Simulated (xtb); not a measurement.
# C5H9F (SMILES C/C=C/CCF) at GFN2-xTB

What is the electronic atomisation energy of C5H9F at GFN2-xTB? 

The results are computed with xtb 6.7.1.

9 further runs of the same task are left out: 9 set aside as unsound or not needed.

### Step 1. Starting point

The species is C5H9F (15 atoms), meant as a singlet with charge 0. As SMILES, `C/C=C/CCF`. The shape is that of a GFN2-xTB optimisation. This is one conformer, not always the lowest.

Bond lengths: C1–C2 1.492 Å, C2–C3 1.322 Å, C3–C4 1.496 Å, C4–C5 1.525 Å, C5–F6 1.375 Å, C1–H7 1.087 Å, C1–H8 1.090 Å, C1–H9 1.090 Å, C2–H10 1.083 Å, C3–H11 1.083 Å, C4–H12 1.091 Å, C4–H13 1.094 Å, C5–H14 1.095 Å, C5–H15 1.095 Å. Some angles: C1–C2–C3 124.7°, C2–C3–C4 124.7°, C3–C4–C5 110.7°, C4–C5–F6 110.4°, C1–C2–H10 115.4°, C3–C2–H10 119.9°, C2–C1–H7 111.1°, C2–C1–H8 110.2°, C2–C1–H9 110.2°, C2–C3–H11 120.0°.

### Step 2. Energy and forces at GFN2-xTB

The input, in.coord:

```
$coord angs
     0.9959000    -2.3847400    -0.0330200  C
     0.8261600    -0.9405700    -0.3659000  C
    -0.2832200    -0.2481300    -0.1697600  C
    -0.4560200     1.1975600    -0.5143200  C
    -0.9097400     1.9927500     0.7051200  C
    -1.1024900     3.3124600     0.3714200  F
     0.0997000    -2.7872000     0.4321100  H
     1.2103700    -2.9559600    -0.9360600  H
     1.8370400    -2.5174900     0.6468500  H
     1.6911200    -0.4603200    -0.8052600  H
    -1.1512700    -0.7280400     0.2644400  H
     0.4795400     1.6154300    -0.8900100  H
    -1.2152300     1.3050600    -1.2947600  H
    -0.1556500     1.9747200     1.4982500  H
    -1.8662200     1.6244800     1.0909000  H
$end
```

Started as:

```bash
$ xtb in.coord --grad --json --gfn 2 > out.txt 2> xtb.err
```

Output:

```text
* xtb version 6.7.1
[...]
          :  # basis functions                  33          :
[...]
          :  # electrons                        36          :
[...]
          :  Hamiltonian                  GFN2-xTB          :
[...]
          :  net charge                          0          :
          :  unpaired electrons                  0          :
[...]
   *** convergence criteria satisfied after 10 iterations ***
[...]
         ::                     SUMMARY                     ::
         :::::::::::::::::::::::::::::::::::::::::::::::::::::
         :: total energy             -20.000259509878 Eh    ::
         :: gradient norm              0.000590378353 Eh/a0 ::
         :: HOMO-LUMO gap              5.238962447233 eV    ::
         ::.................................................::
         :: SCC energy               -20.259918541769 Eh    ::
         :: -> isotropic ES            0.016234944770 Eh    ::
         :: -> anisotropic ES          0.002219930685 Eh    ::
         :: -> anisotropic XC          0.005574421993 Eh    ::
         :: -> dispersion             -0.007372868746 Eh    ::
         :: repulsion energy           0.259659031891 Eh    ::
         :: add. restraining           0.000000000000 Eh    ::
         :: total charge               0.000000000000 e     ::
         :::::::::::::::::::::::::::::::::::::::::::::::::::::
[...]
        18        2.0000           -0.3976088             -10.8195 (HOMO)
        19                         -0.2050804              -5.5805 (LUMO)
[...]
     #   Z          covCN         q      C6AA      α(0)
     1   6          3.756    -0.106    22.571     6.774
     2   6          2.888    -0.037    28.911     8.815
     3   6          2.892    -0.053    29.313     8.877
     4   6          3.806    -0.067    21.771     6.642
     5   6          3.611     0.111    19.231     6.332
     6   9          0.784    -0.259    11.867     4.069
     7   1          0.925     0.041     2.437     2.441
     8   1          0.925     0.048     2.343     2.394
     9   1          0.925     0.047     2.355     2.400
    10   1          0.925     0.034     2.526     2.485
    11   1          0.925     0.032     2.560     2.502
    12   1          0.924     0.053     2.283     2.363
    13   1          0.924     0.058     2.226     2.333
    14   1          0.924     0.048     2.347     2.396
[...]
molecular dipole:
                 x           y           z       tot (Debye)
 q only:        0.230      -0.939       0.055
   full:        0.228      -1.018       0.113       2.666
molecular quadrupole (traceless):
[...]
          | TOTAL ENERGY              -20.000259509878 Eh   |
          | GRADIENT NORM               0.000590378353 Eh/α |
          | HOMO-LUMO GAP               5.238962447233 eV   |
           -------------------------------------------------
[...]
```

Standard error:

```text
normal termination of xtb
```

It took 0.038 s on 1 thread of Arm Neoverse N1, shared host.

### Step 3. The C atom: a single-point energy at GFN2-xTB

The input, coord:

```
$coord
      0.000000000000      0.000000000000      0.000000000000  c
$end
```

Run the same way, it converges to -1.79330 Eh (log not shown).

### Step 4. The F atom: a single-point energy at GFN2-xTB

The input, coord:

```
$coord angs
     0.0000000     0.0000000     0.0000000  F
$end
```

Run the same way, it converges to -4.61934 Eh (log not shown).

### Step 5. The H atom: the energy at GFN2-xTB

The input, .CHRG:

```
0
```

The input, .UHF:

```
1
```

The input, mol.coord:

```
$coord
      0.000000000000      0.000000000000      0.000000000000  h
$end
```

Run the same way, it converges to -0.39348 Eh (log not shown).

### Step 6. Results

At GFN2-xTB:

```
                                quantity          value
                  molecule: total energy   -20.00026 Eh
                 molecule: dipole moment         2.67 D
                   molecule: HOMO energy      -10.82 eV
                   molecule: LUMO energy       -5.58 eV
                 molecule: HOMO–LUMO gap        5.24 eV
             molecule: dispersion energy  -19.36 kJ/mol
      molecule: largest force on an atom     0.017 eV/Å
molecule: mean polarisability (D4 model)     63.2 bohr³
                    C atom: total energy    -1.79330 Eh
                   C atom: dipole moment         0.00 D
     C atom: HOMO energy (partly filled)      -12.88 eV
                     C atom: LUMO energy      -12.88 eV
  C atom: mean polarisability (D4 model)     12.3 bohr³
                    F atom: total energy    -4.61934 Eh
                   F atom: dipole moment         0.00 D
     F atom: HOMO energy (partly filled)      -15.75 eV
  F atom: mean polarisability (D4 model)      3.6 bohr³
                    H atom: total energy    -0.39348 Eh
                   H atom: dipole moment         0.00 D
     H atom: HOMO energy (partly filled)      -10.71 eV
  H atom: mean polarisability (D4 model)      5.0 bohr³
           electronic atomisation energy      78.181 eV
```

**Reading.** The method runs without spin polarisation, so open shells lack the exchange term that lowers high spin: such energies come out too high. Taking the molecule apart into free atoms costs 78.18 eV (1803 kcal/mol), before zero-point energy and without spin-orbit coupling. Tight-binding and semi-empirical models aren't fitted to free atoms, so this value can be far from the true one.
